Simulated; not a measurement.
# HfTi3O8: the cell at several levels of theory, part 2 of 3

The system is HfTi3O8 built on the rutile host prototype, a generated structure that needn't be the ground state.

Plane waves. The steps go on from the part before.

### 3 Relaxation with r2SCAN

The cell of step 2 is the starting point.

input.yaml reads:

```yaml
crystal:
  lattice:
    - [3.3126248788, -3.3357202437, 0.0]
    - [3.3126248788, 3.3357202437, 0.0]
    - [0.0, 0.0, 6.078674151]
  atoms:
    - { symbol: Ti, position: [0.5, 0.5, 0.2444564948] }
    - { symbol: Ti, position: [0.0, 0.0, 0.0] }
    - { symbol: O, position: [0.1994185473, 0.1994185473, 0.236229379] }
    - { symbol: O, position: [0.8005814527, 0.8005814527, 0.236229379] }
    - { symbol: O, position: [0.6936761527, 0.3063238473, 0.0] }
    - { symbol: O, position: [0.3063238473, 0.6936761527, 0.0] }
    - { symbol: Ti, position: [0.5, 0.5, 0.7555435052] }
    - { symbol: Hf, position: [0.0, 0.0, 0.5] }
    - { symbol: O, position: [0.1994185473, 0.1994185473, 0.763770621] }
    - { symbol: O, position: [0.8005814527, 0.8005814527, 0.763770621] }
    - { symbol: O, position: [0.6866817213, 0.3133182787, 0.5] }
    - { symbol: O, position: [0.3133182787, 0.6866817213, 0.5] }
kpoints:
  mp_grid: { grid: [6, 6, 4] }
hamiltonian:
  xc: r2scan
scf:
  occupations: { method: fermi_dirac, width: 0.02 }
relax:
  f_tol: 0.005
  cell: {}
```

What it wrote:

```text
Engine: dft, x86_64-unknown-linux-gnu
Pseudopotentials: kind: paw
Pseudopotential: Ti, paw, valence charge 12, recommended cutoff 500 eV (meta_gga), Ti.paw
Pseudopotential: O, paw, valence charge 6, recommended cutoff 500 eV (meta_gga), O.paw
Pseudopotential: Hf, paw, valence charge 26, recommended cutoff 500 eV (meta_gga), Hf.paw
Functional definition: r2SCAN
  parameter k0 = 0.174
  parameter k1 = 0.065
  parameter a1 = 4.9479
  exchange = r2scan_x(k0 = k0, k1 = k1, a1 = a1)
  correlation = r2scan_c
Crystal: 12 atoms, lattice volume = 134.339 Å³
Basis set: ecut = 500 eV, 3399 PW (Γ), exchange–correlation on 144×144×180 points (64 copies of the dense FFT grid, shifted against one another)
Bands: 67, of which v1, the nominal top of the filled ones, is band 55 counted from 1 (54 counted from 0)
Symmetry: 8 space group operations
Space group: Cmmm (ITA 65), of the structure as read, at distance tolerance 5.1e-5 Å
k-points: 39 of 144
Non-local potential: Ti, projectors of the file, l = 0: 3, l = 1: 2, l = 2: 3, l = 3: 1
Non-local potential: O, projectors of the file, l = 0: 2, l = 1: 2, l = 2: 1
Non-local potential: Hf, projectors of the file, l = 0: 3, l = 1: 2, l = 2: 2, l = 3: 3
PAW form: soft (Blöchl's): semilocal exchange-correlation on the pseudo side does not see the compensation charge
PAW frozen core: Ti, regenerated for the run's functional (the file was generated under x = pbe(κ = 0.804, μ = 0.2195149727645171), c = pbe(β = 0.06672455060314922))
PAW frozen core: O, regenerated for the run's functional (the file was generated under x = pbe(κ = 0.804, μ = 0.2195149727645171), c = pbe(β = 0.06672455060314922))
PAW frozen core: Hf, regenerated for the run's functional (the file was generated under x = pbe(κ = 0.804, μ = 0.2195149727645171), c = pbe(β = 0.06672455060314922))
PAW one-centre angular grid: Ti, 590 points (default); XC on 160 Gauss nodes
PAW one-centre angular grid: O, 302 points (default); XC on 160 Gauss nodes
PAW one-centre angular grid: Hf, 974 points (default); XC on 160 Gauss nodes
Initial density: superposition of atomic densities (neutral atoms: chi_scale 0, normalization atom), corrected by the library's trained network
Initial wavefunctions: pseudopotential atomic-orbital guess
Functional: x = r2scan, c = r2scan; τ floored in thin density (d = 2e-4 eV/Å³)
SCF iter   1: F=—  HF=-27814.889343 eV  |F-HF|=—  |Δ(HF+E_count)|=         —  Δρ=2.50e-2  dr2=1.03e0  dr2_τ=7.54e-1  ethr=1.77e-3  ⟨swp⟩=5.9  Hψ=8920  notcnv=0
preconditioner: auto → Resta (q_TF=auto, 2.639 Å⁻¹)  ε∞=7.0  [insulator: Δε(μ)=2.849 eV  Ē_g=11.544 eV  σ=0.020 eV  W_gap=1.00  n_scr=36 (ndim 8)  ℏωp=28.3 eV  f_vac=0.041  D(μ)=0.00/eV (n_scr^D=0)  ε∞_Penn≈7.0]
SCF iter   2: F=—  HF=-27814.908589 eV  |F-HF|=—  |Δ(HF+E_count)|=   1.92e-2  Δρ=1.07e-2  dr2=7.54e-2  dr2_τ=4.76e-2  ethr=9.36e-4  ⟨swp⟩=3.8  Hψ=5606  notcnv=0  defer=123
SCF iter   3: F=—  HF=-27814.901222 eV  |F-HF|=—  |Δ(HF+E_count)|=   7.37e-3  Δρ=3.88e-3  dr2=1.21e-2  dr2_τ=1.15e-3  ethr=6.85e-5  ⟨swp⟩=2.1  Hψ=4332  notcnv=0  defer=6
automatic band count: iteration 3 solves 64 bands in place of 67: the levels show a gap, and the empty bands left out lie too high to hold charge; the band table lists the bands solved (type scf.n_extra_bands for more)
SCF iter   4: F=—  HF=-27814.901445 eV  |F-HF|=—  |Δ(HF+E_count)|=   2.23e-4  Δρ=1.47e-3  dr2=1.80e-3  dr2_τ=4.08e-4  ethr=1.10e-5  ⟨swp⟩=2.0  Hψ=3759  notcnv=0  defer=6
SCF iter   5: F=—  HF=-27814.901559 eV  |F-HF|=—  |Δ(HF+E_count)|=   1.14e-4  Δρ=3.28e-4  dr2=1.58e-4  dr2_τ=2.45e-5  ethr=1.64e-6  ⟨swp⟩=2.0  Hψ=4260  notcnv=0  defer=6
SCF iter   6: F=—  HF=-27814.900869 eV  |F-HF|=—  |Δ(HF+E_count)|=   6.90e-4  Δρ=1.37e-4  dr2=2.89e-5  dr2_τ=2.01e-6  ethr=1.44e-7  ⟨swp⟩=2.0  Hψ=4537  notcnv=0  defer=6
SCF iter   7: F=—  HF=-27814.901406 eV  |F-HF|=—  |Δ(HF+E_count)|=   5.37e-4  Δρ=6.24e-5  dr2=4.90e-6  dr2_τ=7.15e-7  ethr=2.63e-8  ⟨swp⟩=2.0  Hψ=3712  notcnv=0  defer=6
SCF iter   8: F=—  HF=-27814.901406 eV  |F-HF|=—  |Δ(HF+E_count)|=   6.28e-7  Δρ=2.73e-5  dr2=1.14e-6  dr2_τ=1.02e-7  ethr=4.46e-9  ⟨swp⟩=2.0  Hψ=3999  notcnv=0  defer=6
SCF iter   9: F=—  HF=-27814.901406 eV  |F-HF|=—  |Δ(HF+E_count)|=   7.57e-9  Δρ=9.41e-6  dr2=1.49e-7  dr2_τ=1.15e-8  ethr=1.04e-9  ⟨swp⟩=2.0  Hψ=4622  notcnv=0  defer=6
SCF iter  10: F=-27814.901406 eV  HF=-27814.901406 eV  |F-HF|=3.81e-8  |Δ(HF+E_count)|=   2.30e-8  Δρ=4.54e-6  dr2=3.88e-8  dr2_τ=3.84e-9  ethr=9.09e-11  ⟨swp⟩=4.8  Hψ=7947  notcnv=0
SCF 1 converged in 10 iterations: F = -27814.901406 eV  dr2 = 3.88e-8
relax step   1: F+E_penalty+E_count = -27814.90140572 eV  Δ(F+E_penalty+E_count) = +0.000e0 eV  max|allowed force component| = 6.948e-2 eV/Å  Δτ_max = 0.0000 Å  P = -5.195 GPa  Ω = 134.339 Å³  (10 SCF iters, dr2 threshold 1.00e-7 eV, accepted)
Crystal: 12 atoms, lattice volume = 131.649 Å³
Basis set: ecut = 500 eV, 3313 PW (Γ), exchange–correlation on 144×144×180 points (64 copies of the dense FFT grid, shifted against one another)
Initial density: handed on by an earlier stage of this run
Initial wavefunctions: those handed on with the density
iter 1 solved again at ethr=2.11e-5 eV; its pass at ethr=3.10e-3 eV (dr2=2.32e-2 eV) is discarded
SCF iter   1: F=—  HF=-27814.925463 eV  |F-HF|=—  |Δ(HF+E_count)|=         —  Δρ=3.63e-3  dr2=2.47e-2  dr2_τ=4.76e-2  ethr=2.11e-5  ⟨swp⟩=1.2  Hψ=12189  notcnv=0
automatic band count: iteration 1 solves 64 bands in place of 67: the levels show a gap, and the empty bands left out lie too high to hold charge; the band table lists the bands solved (type scf.n_extra_bands for more)
preconditioner: auto → Resta (q_TF=auto, 2.648 Å⁻¹)  ε∞=8.2  [insulator: Δε(μ)=2.389 eV  Ē_g=10.672 eV  σ=0.020 eV  W_gap=1.00  n_scr=36 (ndim 8)  ℏωp=28.6 eV  f_vac=0.035  D(μ)=0.00/eV (n_scr^D=0)  ε∞_Penn≈8.2]
SCF iter   2: F=—  HF=-27814.952403 eV  |F-HF|=—  |Δ(HF+E_count)|=   2.69e-2  Δρ=1.41e-3  dr2=4.17e-3  dr2_τ=5.07e-4  ethr=2.11e-5  ⟨swp⟩=2.1  Hψ=4362  notcnv=0
SCF iter   3: F=—  HF=-27814.951947 eV  |F-HF|=—  |Δ(HF+E_count)|=   4.56e-4  Δρ=8.03e-4  dr2=1.57e-3  dr2_τ=5.21e-5  ethr=3.79e-6  ⟨swp⟩=2.0  Hψ=3738  notcnv=0
SCF iter   4: F=—  HF=-27814.951760 eV  |F-HF|=—  |Δ(HF+E_count)|=   1.87e-4  Δρ=2.81e-4  dr2=1.15e-4  dr2_τ=1.49e-5  ethr=1.43e-6  ⟨swp⟩=2.0  Hψ=4658  notcnv=0
SCF iter   5: F=—  HF=-27814.951651 eV  |F-HF|=—  |Δ(HF+E_count)|=   1.09e-4  Δρ=1.60e-4  dr2=3.35e-5  dr2_τ=4.20e-6  ethr=1.05e-7  ⟨swp⟩=2.0  Hψ=3926  notcnv=0
SCF iter   6: F=—  HF=-27814.951650 eV  |F-HF|=—  |Δ(HF+E_count)|=   7.07e-7  Δρ=4.90e-5  dr2=3.71e-6  dr2_τ=4.47e-7  ethr=3.05e-8  ⟨swp⟩=2.0  Hψ=4641  notcnv=0
SCF iter   7: F=-27814.951650 eV  HF=-27814.951650 eV  |F-HF|=4.95e-7  |Δ(HF+E_count)|=   1.77e-7  Δρ=2.51e-5  dr2=8.88e-7  dr2_τ=1.19e-7  ethr=1.09e-9  ⟨swp⟩=5.0  Hψ=8881  notcnv=0
SCF 2 converged in 7 iterations: F = -27814.951650 eV  dr2 = 8.88e-7
relax step   2: F+E_penalty+E_count = -27814.95164998 eV  Δ(F+E_penalty+E_count) = -5.024e-2 eV  max|allowed force component| = 1.295e-1 eV/Å  Δτ_max = 0.0051 Å  P = -0.604 GPa  Ω = 131.649 Å³  energy of the carried Pulay correction = +1.583e-3 eV  (7 SCF iters, dr2 threshold 1.20e-6 eV, accepted)
Crystal: 12 atoms, lattice volume = 131.186 Å³
Basis set: ecut = 500 eV, 3297 PW (Γ), exchange–correlation on 144×144×180 points (64 copies of the dense FFT grid, shifted against one another)
iter 1 solved again at ethr=5.35e-7 eV; its pass at ethr=3.10e-3 eV (dr2=5.89e-4 eV) is discarded
SCF iter   1: F=—  HF=-27814.953812 eV  |F-HF|=—  |Δ(HF+E_count)|=         —  Δρ=7.09e-4  dr2=5.03e-4  dr2_τ=8.94e-3  ethr=5.35e-7  ⟨swp⟩=2.0  Hψ=12236  notcnv=0
automatic band count: iteration 1 solves 64 bands in place of 67: the levels show a gap, and the empty bands left out lie too high to hold charge; the band table lists the bands solved (type scf.n_extra_bands for more)
preconditioner: auto → Resta (q_TF=auto, 2.649 Å⁻¹)  ε∞=8.3  [insulator: Δε(μ)=2.364 eV  Ē_g=10.634 eV  σ=0.020 eV  W_gap=1.00  n_scr=36 (ndim 8)  ℏωp=28.6 eV  f_vac=0.037  D(μ)=0.00/eV (n_scr^D=0)  ε∞_Penn≈8.3]
SCF iter   2: F=—  HF=-27814.954898 eV  |F-HF|=—  |Δ(HF+E_count)|=   1.09e-3  Δρ=3.34e-4  dr2=1.33e-4  dr2_τ=1.50e-5  ethr=4.57e-7  ⟨swp⟩=2.0  Hψ=4485  notcnv=0
SCF iter   3: F=—  HF=-27814.954897 eV  |F-HF|=—  |Δ(HF+E_count)|=   1.00e-6  Δρ=1.48e-4  dr2=2.45e-5  dr2_τ=3.90e-6  ethr=1.21e-7  ⟨swp⟩=2.1  Hψ=3462  notcnv=0
SCF iter   4: F=—  HF=-27814.954898 eV  |F-HF|=—  |Δ(HF+E_count)|=   1.11e-6  Δρ=5.41e-5  dr2=3.35e-6  dr2_τ=3.81e-7  ethr=2.22e-8  ⟨swp⟩=2.0  Hψ=3969  notcnv=0
SCF iter   5: F=-27814.954899 eV  HF=-27814.954899 eV  |F-HF|=3.34e-8  |Δ(HF+E_count)|=   7.41e-7  Δρ=1.93e-5  dr2=4.27e-7  dr2_τ=5.64e-8  ethr=1.09e-9  ⟨swp⟩=4.0  Hψ=8728  notcnv=0
SCF 3 converged in 5 iterations: F = -27814.954899 eV  dr2 = 4.27e-7
relax step   3: F+E_penalty+E_count = -27814.95489911 eV  Δ(F+E_penalty+E_count) = -3.249e-3 eV  max|allowed force component| = 5.363e-2 eV/Å  Δτ_max = 0.0054 Å  P = +0.112 GPa  Ω = 131.186 Å³  energy of the carried Pulay correction = +1.859e-3 eV  (5 SCF iters, dr2 threshold 1.20e-6 eV, accepted)
[... 10 lines left out ...]
relax step   4: F+E_penalty+E_count = -27814.95525967 eV  Δ(F+E_penalty+E_count) = -3.606e-4 eV  max|allowed force component| = 2.959e-2 eV/Å  Δτ_max = 0.0009 Å  P = +0.072 GPa  Ω = 131.170 Å³  energy of the carried Pulay correction = +1.868e-3 eV  (4 SCF iters, dr2 threshold 5.70e-7 eV, accepted)
[... 10 lines left out ...]
relax step   5: F+E_penalty+E_count = -27814.95537281 eV  Δ(F+E_penalty+E_count) = -1.131e-4 eV  max|allowed force component| = 7.824e-3 eV/Å  Δτ_max = 0.0012 Å  P = +0.009 GPa  Ω = 131.173 Å³  energy of the carried Pulay correction = +1.867e-3 eV  (5 SCF iters, dr2 threshold 7.98e-8 eV, accepted)
[... 11 lines left out ...]
relax step   6: F+E_penalty+E_count = -27814.95537962 eV  Δ(F+E_penalty+E_count) = -6.810e-6 eV  max|allowed force component| = 4.448e-3 eV/Å  Δτ_max = 0.0006 Å  P = +0.000 GPa  Ω = 131.172 Å³  energy of the carried Pulay correction = +1.867e-3 eV  (6 SCF iters, dr2 threshold 3.83e-9 eV, accepted)
Initial wavefunctions: pseudopotential atomic-orbital guess (no wavefunctions were taken with the density)
iter 1 solved again at ethr=5.93e-8 eV; its pass at ethr=3.10e-3 eV (dr2=6.52e-5 eV) is discarded
SCF iter   1: F=—  HF=-27814.952882 eV  |F-HF|=—  |Δ(HF+E_count)|=         —  Δρ=7.88e-5  dr2=7.69e-7  dr2_τ=4.16e-6  ethr=5.93e-8  ⟨swp⟩=3.9  Hψ=16496  notcnv=0
preconditioner: auto → Resta (q_TF=auto, 2.649 Å⁻¹)  ε∞=7.6  [insulator: Δε(μ)=2.357 eV  Ē_g=11.155 eV  σ=0.020 eV  W_gap=1.00  n_scr=36 (ndim 8)  ℏωp=28.6 eV  f_vac=0.037  D(μ)=0.00/eV (n_scr^D=0)  ε∞_Penn≈7.6]
SCF iter   2: F=—  HF=-27814.953418 eV  |F-HF|=—  |Δ(HF+E_count)|=   5.36e-4  Δρ=4.16e-5  dr2=2.21e-7  dr2_τ=2.91e-7  ethr=6.99e-10  ⟨swp⟩=2.2  Hψ=4098  notcnv=0
SCF iter   3: F=—  HF=-27814.953418 eV  |F-HF|=—  |Δ(HF+E_count)|=   4.66e-7  Δρ=5.22e-6  dr2=1.34e-8  dr2_τ=5.85e-9  ethr=2.01e-10  ⟨swp⟩=2.0  Hψ=4132  notcnv=0
SCF iter   4: F=—  HF=-27814.953418 eV  |F-HF|=—  |Δ(HF+E_count)|=   4.23e-9  Δρ=9.63e-7  dr2=7.55e-10  dr2_τ=2.83e-10  ethr=1.22e-11  ⟨swp⟩=2.0  Hψ=4741  notcnv=0
SCF iter   5: F=—  HF=-27814.953418 eV  |F-HF|=—  |Δ(HF+E_count)|=  4.29e-10  Δρ=3.55e-7  dr2=1.45e-10  dr2_τ=1.46e-11  ethr=1.00e-12  ⟨swp⟩=4.7  Hψ=9292  notcnv=0
SCF iter   6: F=-27814.953418 eV  HF=-27814.953418 eV  |F-HF|=4.00e-11  |Δ(HF+E_count)|=  7.28e-11  Δρ=2.26e-7  dr2=5.66e-11  dr2_τ=8.86e-12  ethr=1.00e-12  ⟨swp⟩=4.0  Hψ=8448  notcnv=0
SCF 7 converged in 6 iterations: F = -27814.953418 eV  dr2 = 5.66e-11
relax step   7: F+E_penalty+E_count = -27814.95341810 eV  Δ(F+E_penalty+E_count) = +1.962e-3 eV  max|allowed force component| = 4.414e-3 eV/Å  Δτ_max = 0.0000 Å  P = +0.012 GPa  Ω = 131.172 Å³  stress off target by 1.81e-2 GPa  SCF on the basis re-selected at this cell (its energy is not comparable with the rows above)  (6 SCF iters)
basis re-selected at this cell: Δ(F+E_penalty+E_count) = +1.962e-3 eV, ΔP = +0.011 GPa vs the last step (what re-selecting the basis moved, of the pressure what is left beyond the Pulay correction that the steps carried, after the strain that the cell walked since its last selection, with what the two solves' SCF thresholds leave and, on support functions, any second-order correction that the steps lacked; it is no measure of the basis error at this ecutwfc). This SCF's stress stands 1.81e-2 GPa from its target on what of the cell is left free (relax.cell.stress_tol is 5.00e-2 GPa) and its largest allowed force component is 4.41e-3 eV/Å (relax.f_tol is 5.00e-3 eV/Å): within both
SCF converged after 6 iterations
Free energy (F): -27814.953418 eV
Harris-Foulkes:  -27814.953418 eV  (|F-HF|=4.00e-11)
Internal energy: -27814.953418 eV  (E = F + TS)
E sigma→0 (E₀):  -27814.953418 eV
Fermi energy:    10.957064 eV
--- Per-component energies (eV) ---
  E_band       = -771.462216
  E_kinetic    = 2650.329376
  E_local      = -11568.295284  (includes V_loc(G=0)·N_el)
  E_nonlocal   = -864.128038
  E_hartree    = 4929.156207
  E_xc         = -1154.938984
  E_vxc        = -1544.845374  (∫ρ·V_xc dr)
  E_paw        = -11393.418161  (= ΣΔE_a)
  E_vpaw       = 600.847722  (= ΣTr[D̂ρ^β])
  E_aug_tail   = 0.009054  (compensation charges beyond the density's cutoff)
  E_vtau       = 96.307667  (kinetic-family band-sum trace: ∫τ·v_τ [+ j·A + Jᵃ·Aᵃ] dr)
  E_ewald      = -10412.973211
  E_core_change = -0.694377  (= ΣΔE_core)
  E_smearing   = -0.000000  (= −TS)
  E_closure    = 0.000000  (closes the sum)
  Σ components = -27814.953418   (vs F -27814.953418, Δ=0.00e0)
--- Forces (eV/Å), atoms counted from 1 ---
  atom   1  Ti    -0.00000000    -0.00000000    -0.00441389
  atom   2  Ti     0.00000000     0.00000000     0.00000000
  atom   3  O      0.00068207    -0.00000000    -0.00063040
  atom   4  O     -0.00068207     0.00000000    -0.00063040
  atom   5  O      0.00000000     0.00155505     0.00000000
  atom   6  O     -0.00000000    -0.00155505    -0.00000000
  atom   7  Ti     0.00000000     0.00000000     0.00441389
  atom   8  Hf    -0.00000000     0.00000000     0.00000000
  atom   9  O      0.00068207    -0.00000000     0.00063040
  atom  10  O     -0.00068207     0.00000000     0.00063040
  atom  11  O      0.00000000    -0.00277488     0.00000000
  atom  12  O     -0.00000000     0.00277488    -0.00000000
  max |Σ_I F_I| component: 1.73e-18 eV/Å
--- Stress (GPa, compression-positive) ---
        0.005381      -0.000000       0.000000
       -0.000000       0.011632       0.000000
        0.000000       0.000000       0.018095
  P = ⅓ Tr σ = 0.0117 GPa (0.117 kbar)
--- Band table (eV; the first three rows and the last of 39) ---
  k-point 0: bands = ["-52.3051", "-49.3917", "-49.3597", "-49.3056", "-24.7871", "-24.6216", "-24.5983", "-24.5687", "-24.5096", "-24.4890", "-24.4214", "-24.4175", "-24.4041", "-20.5453", "-20.4790", "-20.4344", "-9.3316", "-8.3330", "-8.1508", "-7.8817", "-7.8622", "-7.7990", "-7.4789", "-7.3725", "-0.6190", "-0.6158", "-0.6078", "-0.5997", "-0.5934", "-0.5928", "-0.5865", "3.9697", "4.3791", "4.9327", "5.2098", "5.4035", "5.8835", "5.9102", "6.1142", "6.1336", "6.1759", "6.2212", "6.9394", "7.0671", "7.2099", "7.3663", "7.5096", "7.7215", "7.8211", "8.2312", "8.5601", "9.0258", "9.3253", "9.3266", "9.7881", "12.2695", "12.5476", "12.6335", "12.6936", "13.0710", "13.1165", "13.1491", "13.8019", "13.9572", "14.6380", "15.2313", "15.5803"]
  k-point 1: bands = ["-52.3050", "-49.3873", "-49.3641", "-49.3056", "-24.7341", "-24.6135", "-24.5850", "-24.5642", "-24.5149", "-24.5048", "-24.4602", "-24.4201", "-24.4153", "-20.5633", "-20.4806", "-20.4345", "-9.1619", "-8.2963", "-8.1486", "-8.0588", "-7.7937", "-7.7434", "-7.5728", "-7.4432", "-0.6200", "-0.6186", "-0.6080", "-0.5999", "-0.5943", "-0.5922", "-0.5866", "4.2079", "4.5448", "5.1104", "5.2709", "5.4153", "5.7182", "5.7730", "5.8411", "5.8744", "6.0681", "6.4372", "6.4838", "7.3585", "7.3682", "7.4665", "7.6225", "7.8791", "8.2363", "8.4359", "8.4518", "8.4568", "9.0520", "9.1005", "9.6996", "12.4664", "12.4774", "12.6826", "12.8883", "13.0245", "13.1522", "13.1737", "13.6665", "14.0956", "14.8147", "14.8602", "15.2532"]
  k-point 2: bands = ["-52.3050", "-49.3795", "-49.3720", "-49.3057", "-24.6261", "-24.6080", "-24.5687", "-24.5626", "-24.5586", "-24.5294", "-24.5214", "-24.4189", "-24.4135", "-20.5813", "-20.4822", "-20.4345", "-8.7850", "-8.6710", "-8.0963", "-7.8892", "-7.8029", "-7.7443", "-7.6577", "-7.5813", "-0.6241", "-0.6182", "-0.6081", "-0.6001", "-0.5951", "-0.5916", "-0.5867", "4.7061", "4.8874", "4.9170", "5.0832", "5.5811", "5.5975", "5.6511", "5.6611", "5.6668", "5.9802", "6.3785", "6.5327", "7.3173", "7.3386", "7.8255", "7.8825", "8.0354", "8.0366", "8.3247", "8.4554", "8.5588", "8.6225", "9.0959", "9.4520", "12.3419", "12.5381", "12.9250", "12.9665", "13.1940", "13.1989", "13.2827", "13.3268", "14.2220", "14.5251", "15.0042", "15.0772"]
  k-point 38: bands = ["-52.3049", "-49.3790", "-49.3719", "-49.3060", "-24.6256", "-24.6044", "-24.5716", "-24.5690", "-24.5658", "-24.5312", "-24.5237", "-24.4151", "-24.4104", "-20.5794", "-20.4874", "-20.4423", "-8.4236", "-8.2777", "-8.1971", "-8.1115", "-7.9875", "-7.8309", "-7.7567", "-7.6593", "-0.6243", "-0.6148", "-0.6123", "-0.5982", "-0.5978", "-0.5930", "-0.5917", "4.7085", "4.7833", "4.8914", "5.0123", "5.0913", "5.1089", "5.2238", "5.3290", "6.8784", "7.0206", "7.0329", "7.1071", "7.6171", "7.8332", "7.8444", "7.9388", "7.9479", "8.0181", "8.1996", "8.2110", "8.3064", "8.3706", "8.5377", "8.7748", "12.5757", "12.8984", "12.9806", "13.0162", "13.1440", "13.1893", "13.2896", "13.3396", "13.5103", "14.6533", "15.0794", "15.8150"]
--- Relaxed structure (6 steps of the walk, 6 accepted, 1 SCFs on fresh bases) ---
  F+E_penalty+E_count = -27814.95341810 eV   max|allowed force component| = 4.414e-3 eV/Å   (the final SCF, on the basis selected at the relaxed cell)
  cell:  # Å, volume = 131.1721 Å³
    - [3.2798867934791867, -3.303305761078299, 3.447379643096672e-34]
    - [3.2798867934791867, 3.303305761078299, -2.8245310284008405e-34]
    - [5.714643089182537e-35, -5.7146430891825366e-34, 6.053462446262569]
  atoms:
    - { symbol: Ti, position: [0.5, 0.5, 0.24462991786783783] }
    - { symbol: Ti, position: [7.368299597584979e-21, -3.055162300250059e-20, 2.898376334252275e-20] }
    - { symbol: O, position: [0.19984493525473213, 0.19984493525473213, 0.23655652944509128] }
    - { symbol: O, position: [0.8001550647452677, 0.8001550647452677, 0.23655652944509128] }
    - { symbol: O, position: [0.6946327189886702, 0.3053672810113298, 2.898376334252275e-20] }
    - { symbol: O, position: [0.3053672810113298, 0.6946327189886702, 2.898376334252275e-20] }
    - { symbol: Ti, position: [0.5, 0.5, 0.755370082132162] }
    - { symbol: Hf, position: [7.368299597584746e-21, -3.055162300250049e-20, 0.49999999999999994] }
    - { symbol: O, position: [0.19984493525473213, 0.19984493525473213, 0.7634434705549088] }
    - { symbol: O, position: [0.8001550647452677, 0.8001550647452677, 0.7634434705549088] }
    - { symbol: O, position: [0.6867176150449901, 0.3132823849550099, 0.49999999999999994] }
    - { symbol: O, position: [0.3132823849550099, 0.6867176150449901, 0.49999999999999994] }
```

Wall time 23 s (1 × NVIDIA H100 80GB HBM3 with 2 threads of AMD EPYC 7R13 (Zen 3), shared host); peak host memory 1.2 GiB.

Ionic steps:

| step | energy change (meV/atom) | largest force (eV/Å) | pressure (GPa) | volume (Å³/atom) |
| --- | --- | --- | --- | --- |
| 1 | 0.0 | 0.0695 | -5.19 | 11.195 |
| 2 | -4.2 | 0.1295 | -0.60 | 10.971 |
| 3 | -4.5 | 0.0536 | 0.11 | 10.932 |
| 4 | -4.5 | 0.0296 | 0.07 | 10.931 |
| 5 | -4.5 | 0.0078 | 0.01 | 10.931 |
| 6 | -4.5 | 0.0044 | 0.00 | 10.931 |
| 7 | -4.3 | 0.0044 | 0.01 | 10.931 |

Step 7 solves the same cell on a plane-wave basis chosen anew, so the energy can jump there without a move.

The table lists every geometry solved, with passes on a fresh basis, whose energies don't compare exactly with the rows above.

```
                       before   after   change
                a (Å)   6.625   6.560  -0.99 %
                b (Å)   6.671   6.607  -0.97 %
                c (Å)   6.079   6.053  -0.41 %
     volume (Å³/atom)  11.195  10.931  -2.36 %
shortest distance (Å)   1.951   1.941  -0.51 %
          space group    Cmmm    Cmmm     same
```

(Part 2 of 3 ends here.)
